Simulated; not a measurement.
# Nb3O: lattice vibrations and screening, part 4 of 4

The task, for Nb3O: relax the cell, compute its response, relax to small forces and stress and get the zone-centre modes.

DFT PBE, scalar-relativistic, plane waves, PAW. The steps go on from the part before. The cell was made up by rule, so the compound may not exist in this form.

## (6) Linear response at Γ

input.yaml reads:

```yaml
crystal:
  lattice:
    - [4.9806871542, 0.0, 0.0]
    - [0.0, 4.9806871542, 0.0]
    - [0.0, 0.0, 4.9806871542]
  atoms:
    - { symbol: Nb, position: [0.25, 0.0, 0.5] }
    - { symbol: Nb, position: [0.5, 0.75, 0.0] }
    - { symbol: Nb, position: [0.75, 0.0, 0.5] }
    - { symbol: Nb, position: [0.5, 0.25, 0.0] }
    - { symbol: Nb, position: [0.0, 0.5, 0.75] }
    - { symbol: Nb, position: [0.0, 0.5, 0.25] }
    - { symbol: O, position: [0.0, 0.0, 0.0] }
    - { symbol: O, position: [0.5, 0.5, 0.5] }
basis:
  ecutwfc: 420
kpoints:
  mp_grid: { grid: [8, 8, 8] }
hamiltonian:
  xc: pbe
scf:
  occupations: { method: fermi_dirac, width: 0.15 }
output:
  eigenvalues: true
phonons:
  method: dfpt
  eigenvectors: true
```

The run is started by

```sh
$ dft run input.yaml --threads 2 --pin off --max-ram 6144MiB --backend cpu --events-out ev --progress --plain --runs-dir out
```

The program printed:

```text
Warning: RAYON_NUM_THREADS=2 ignored (pool sized by the plan → 2); use --threads N
band count auto-derived: 55 (N_el = 90.0; filled up to band 45; 54 by the electrons, moments and atoms)
zone centre: on kpoints.mp_grid the ground state, and the responses unless they are solved on pairs of k-points, stand on 125 of the mesh's 512 k-points, reduced under 4 symmetry operations, with k and −k counted as one. Each operation leaves every solved displacement unchanged or reverses it
Engine: dft, aarch64-unknown-linux-gnu
Pseudopotentials: kind: paw
Pseudopotential: Nb, paw, valence charge 13, recommended cutoff 420 eV (normal), Nb.paw
Pseudopotential: O, paw, valence charge 6, recommended cutoff 420 eV (normal), O.paw
Functional definition: PBE
  parameter kappa = 0.804
  parameter beta = 0.06672455060314922
  exchange = pbe_x(kappa = kappa, mu = beta*pi^2/3)
  correlation = pbe_c(beta = beta)
Crystal: 8 atoms, lattice volume = 123.557 Å³
Basis set: ecut = 420 eV, 2469 PW (Γ), exchange–correlation on 72×72×72 points (8 copies of the dense FFT grid, shifted against one another)
Bands: 55, of which v1, the nominal top of the filled ones, is band 45 counted from 1 (44 counted from 0)
Symmetry: 48 space group operations
k-points: 125 of 512 (irreducible under 4 space group operations, time reversal used)
Non-local potential: Nb, projectors of the file, l = 0: 3, l = 1: 2, l = 2: 2, l = 3: 1
Non-local potential: O, projectors of the file, l = 0: 2, l = 1: 2, l = 2: 1
PAW form: soft (Blöchl's): semilocal exchange-correlation on the pseudo side does not see the compensation charge
PAW one-centre angular grid: Nb, 590 points (default); XC on 64 Gauss nodes
PAW one-centre angular grid: O, 110 points (default); XC on 64 Gauss nodes
Initial density: superposition of atomic densities (neutral atoms: chi_scale 0, normalization atom), corrected by the library's trained network
Initial wavefunctions: pseudopotential atomic-orbital guess
Functional: x = pbe(κ = 0.804, μ = 0.2195149727645171), c = pbe(β = 0.06672455060314922)
SCF iter   1: F=—  HF=-28442.365516 eV  |F-HF|=—  |Δ(HF+E_count)|=         —  Δρ=1.11e-2  dr2=1.13e-1  ethr=1.77e-3  ⟨swp⟩=4.3  Hψ=25725  notcnv=0
preconditioner: auto → Kerker (q_TF=auto, 2.588 Å⁻¹)  [metal: Δε(μ)=0.042 eV  Ē_g=5.719 eV  σ=0.150 eV  W_gap=0.07  n_scr=32 (ndim 8)  ℏωp=21.6 eV  f_vac=0.000  D(μ)=4.66/eV (n_scr^D=32)]
SCF iter   2: F=—  HF=-28442.346259 eV  |F-HF|=—  |Δ(HF+E_count)|=   1.93e-2  Δρ=5.59e-3  dr2=2.94e-2  ethr=1.25e-4  ⟨swp⟩=1.0  Hψ=8000  notcnv=0
SCF iter   3: F=—  HF=-28442.339098 eV  |F-HF|=—  |Δ(HF+E_count)|=   7.16e-3  Δρ=9.54e-4  dr2=1.15e-3  ethr=3.27e-5  ⟨swp⟩=2.2  Hψ=9083  notcnv=0
SCF iter   4: F=—  HF=-28442.338849 eV  |F-HF|=—  |Δ(HF+E_count)|=   2.48e-4  Δρ=1.96e-4  dr2=3.50e-5  ethr=1.28e-6  ⟨swp⟩=2.6  Hψ=10893  notcnv=0
SCF iter   5: F=—  HF=-28442.338850 eV  |F-HF|=—  |Δ(HF+E_count)|=   5.57e-7  Δρ=2.37e-5  dr2=4.75e-7  ethr=3.89e-8  ⟨swp⟩=1.9  Hψ=8801  notcnv=0
SCF iter   6: F=—  HF=-28442.338850 eV  |F-HF|=—  |Δ(HF+E_count)|=   1.29e-7  Δρ=4.95e-6  dr2=3.59e-8  ethr=5.28e-10  ⟨swp⟩=2.0  Hψ=9949  notcnv=0
SCF iter   7: F=—  HF=-28442.338850 eV  |F-HF|=—  |Δ(HF+E_count)|=  4.22e-10  Δρ=1.06e-6  dr2=1.47e-9  ethr=3.99e-11  ⟨swp⟩=2.1  Hψ=9062  notcnv=0
SCF iter   8: F=—  HF=-28442.338850 eV  |F-HF|=—  |Δ(HF+E_count)|=  4.73e-11  Δρ=1.91e-7  dr2=6.28e-11  ethr=1.63e-12  ⟨swp⟩=2.4  Hψ=9731  notcnv=0
SCF iter   9: F=-28442.338850 eV  HF=-28442.338850 eV  |F-HF|=7.28e-12  |Δ(HF+E_count)|=  3.64e-12  Δρ=3.96e-8  dr2=1.05e-12  ethr=1.00e-12  ⟨swp⟩=5.5  Hψ=28327  notcnv=0
SCF 1 converged in 9 iterations: F = -28442.338850 eV  dr2 = 1.05e-12
DFPT response loops at Γ: preconditioner auto → Kerker (q_TF=auto, 2.588 Å⁻¹) (partly filled bands, converged f_vac=0.000); β = 1.00, the filter's whole step (`scf.mixing.beta` (0.50) is not read by the response loops under this deck's `scf.mixing.preconditioner`; to damp them name `kerker` or `kerker_dos`, under which they read `scf.mixing.beta`, and type it under 1.00, their step now; both keys bind the ground state too); Broyden in place of MSR1
SCF converged after 9 iterations
Free energy (F): -28442.338850 eV
Harris-Foulkes:  -28442.338850 eV  (|F-HF|=7.28e-12)
Internal energy: -28441.971106 eV  (E = F + TS)
E sigma→0 (E₀):  -28442.154978 eV
Entropy (-TS):   -0.367744 eV (-45.968 meV/atom)
Fermi energy:    16.982877 eV
--- Per-component energies (eV) ---
  E_band       = -418.980765
  E_kinetic    = 2718.337188
  E_local      = -4783.146910  (includes V_loc(G=0)·N_el)
  E_nonlocal   = 824.808005
  E_hartree    = 1501.538909
  E_xc         = -1199.678374
  E_vxc        = -1464.702461  (∫ρ·V_xc dr)
  E_paw        = -18756.487498  (= ΣΔE_a)
  E_vpaw       = -717.358917  (= ΣTr[D̂ρ^β])
  E_aug_tail   = 0.004488  (compensation charges beyond the density's cutoff)
  E_ewald      = -8747.346914
  E_smearing   = -0.367744  (= −TS)
  E_closure    = 0.000000  (closes the sum)
  Σ components = -28442.338850   (vs F -28442.338850, Δ=0.00e0)
--- Band table (eV; the first three rows and the last of 125) ---
  k-point 0: bands = ["-38.0228", "-37.8726", "-37.8726", "-37.4748", "-37.4748", "-37.4748", "-15.3843", "-15.3843", "-15.1271", "-14.3071", "-14.3071", "-14.3071", "-13.7026", "-13.7026", "-13.7026", "-13.6518", "-13.6518", "-13.6518", "-13.5083", "-13.5083", "-13.5083", "-12.5726", "-12.5726", "-12.5726", "-1.5467", "-1.4585", "11.7379", "11.7379", "11.7379", "11.8219", "11.8219", "11.8219", "12.7630", "13.6167", "13.6167", "13.9988", "13.9988", "13.9988", "14.2752", "15.1270", "16.2146", "16.2146", "16.2146", "16.6747", "16.6747", "17.0444", "17.6433", "17.6433", "17.6433", "19.4018", "19.4018", "19.4018", "19.8716", "19.8716", "19.8716"]
  k-point 1: bands = ["-38.0139", "-37.8770", "-37.8615", "-37.4921", "-37.4748", "-37.4748", "-15.3808", "-15.3353", "-15.0951", "-14.3044", "-14.3044", "-14.2777", "-13.7384", "-13.7384", "-13.6953", "-13.6751", "-13.6101", "-13.6101", "-13.5172", "-13.5172", "-13.5158", "-12.6903", "-12.5730", "-12.5730", "-1.5370", "-1.4575", "11.5740", "11.7611", "11.7611", "11.7912", "11.8553", "11.8553", "13.1218", "13.4705", "13.8266", "14.0005", "14.0360", "14.0360", "14.3923", "15.1840", "16.0999", "16.0999", "16.2016", "16.5727", "16.6288", "17.1805", "17.5416", "17.7052", "17.7052", "19.3096", "19.4288", "19.4288", "19.7967", "19.7967", "19.8186"]
  k-point 2: bands = ["-37.9911", "-37.8897", "-37.8268", "-37.5409", "-37.4748", "-37.4748", "-15.3702", "-15.2910", "-14.9011", "-14.2983", "-14.2983", "-14.1976", "-13.7752", "-13.7752", "-13.7416", "-13.6746", "-13.5614", "-13.5614", "-13.5372", "-13.5356", "-13.5356", "-13.0172", "-12.5737", "-12.5737", "-1.5130", "-1.4558", "11.2790", "11.8033", "11.8033", "11.8248", "11.9531", "11.9531", "13.2827", "13.7288", "14.0472", "14.1278", "14.1413", "14.1413", "14.9918", "15.3443", "15.8437", "15.8437", "16.1305", "16.1488", "16.4134", "17.4600", "17.5290", "17.8227", "17.8227", "19.1151", "19.3283", "19.3283", "19.6783", "19.6783", "19.7126"]
  k-point 124: bands = ["-37.7044", "-37.7044", "-37.7044", "-37.7044", "-37.7044", "-37.7044", "-14.1900", "-14.1900", "-14.1321", "-14.1321", "-14.1321", "-14.1321", "-14.1321", "-14.1321", "-13.6873", "-13.6873", "-13.6873", "-13.6873", "-13.6873", "-13.6873", "-13.5979", "-13.5979", "-13.5979", "-13.5979", "-1.4003", "-1.4003", "11.9231", "11.9231", "11.9231", "11.9231", "11.9231", "11.9231", "14.8807", "14.8807", "14.8807", "14.8807", "14.8807", "14.8807", "16.4153", "16.4153", "16.4153", "16.4153", "16.4153", "16.4153", "16.9074", "16.9074", "16.9074", "16.9074", "17.5944", "17.5944", "18.5609", "18.5609", "18.5609", "18.5609", "18.5609"]
--- Phonons (Γ-DFPT): 3 representative perturbations + reference, on 125 of 512 k-points (Σ response iterations 9) ---
  k mesh reduced under 4 symmetry operations, with k and −k counted as one. Each operation leaves every solved displacement unchanged or reverses it
  ASR residual: 1.304e-3 → 0.000e0 eV/Å²; symmetrization residual: 3.933e-6 eV/Å²
  ASR residual per site (eV/Å²): 1.30e-3 1.30e-3 1.30e-3 1.30e-3 1.30e-3 1.30e-3 5.87e-4 5.87e-4
  Γ frequencies (cm⁻¹): -258.46 -258.46 -258.46 -230.34 -230.34 -230.34 0.00 0.00 0.00 94.14 94.14 94.14 95.38 95.38 95.38 137.36 137.36 137.36 177.31 177.31 177.31 234.78 234.78 237.27
  non-analytic LO–TO correction: not included (Born effective charges unavailable; polar crystals: no LO–TO splitting at Γ)
```

It took 2.9 min on 2 threads of Arm Neoverse V2, shared host; peak memory 2.6 GiB.

Optical levels at the zone centre, without the three acoustic modes (i: imaginary):

```csv
cm⁻¹,modes
258i,3
230i,3
94,3
95,3
137,3
177,3
235,2
237,1
```

Displacements in the most unstable mode (258i cm⁻¹), eigenvector over the root of the mass, scaled so that the longest move is 1. It is one member of a degenerate level, so its direction within the level is arbitrary.

```csv
atom,x,y,z
Nb1,0.00,-0.04,0.02
Nb2,0.00,-0.06,0.02
Nb3,0.00,-0.04,0.02
Nb4,0.00,-0.06,0.02
Nb5,0.00,-0.04,0.03
Nb6,0.00,-0.04,0.03
O7,-0.02,0.87,-0.49
O8,-0.02,0.87,-0.49
```

Displacements in the highest mode (237 cm⁻¹), eigenvector over the root of the mass, scaled so that the longest move is 1.

```csv
atom,x,y,z
Nb1,1.00,0.00,0.00
Nb2,0.00,-1.00,0.00
Nb3,-1.00,0.00,0.00
Nb4,0.00,1.00,0.00
Nb5,0.00,0.00,-1.00
Nb6,0.00,0.00,1.00
O7,0.00,0.00,0.00
O8,0.00,0.00,0.00
```

## (7) Summary of results

This closing draws on all 4 parts. Changes of volume or cell count from the first structure of part 1.

| quantity | value |
| --- | --- |
| relaxed cell | a = 4.981 Å, b = 4.981 Å, c = 4.981 Å, α = 90.00°, β = 90.00°, γ = 90.00° |
| space group (0.01 Å) | Pm-3n (No. 223) |
| volume | 15.44 Å³/atom |
| formation energy (elements from runs with the same settings, not shown) | +0.19 eV/atom |
| optical modes at Γ | 258i to 237 cm⁻¹ |

**Reading.** Relaxation raised the volume by 13.1 %. 6 of the 21 optical modes at Γ are imaginary, down to 258i cm⁻¹: the structure is a saddle point and would distort without enlarging its cell. For a metal these values are sensitive to the k mesh.
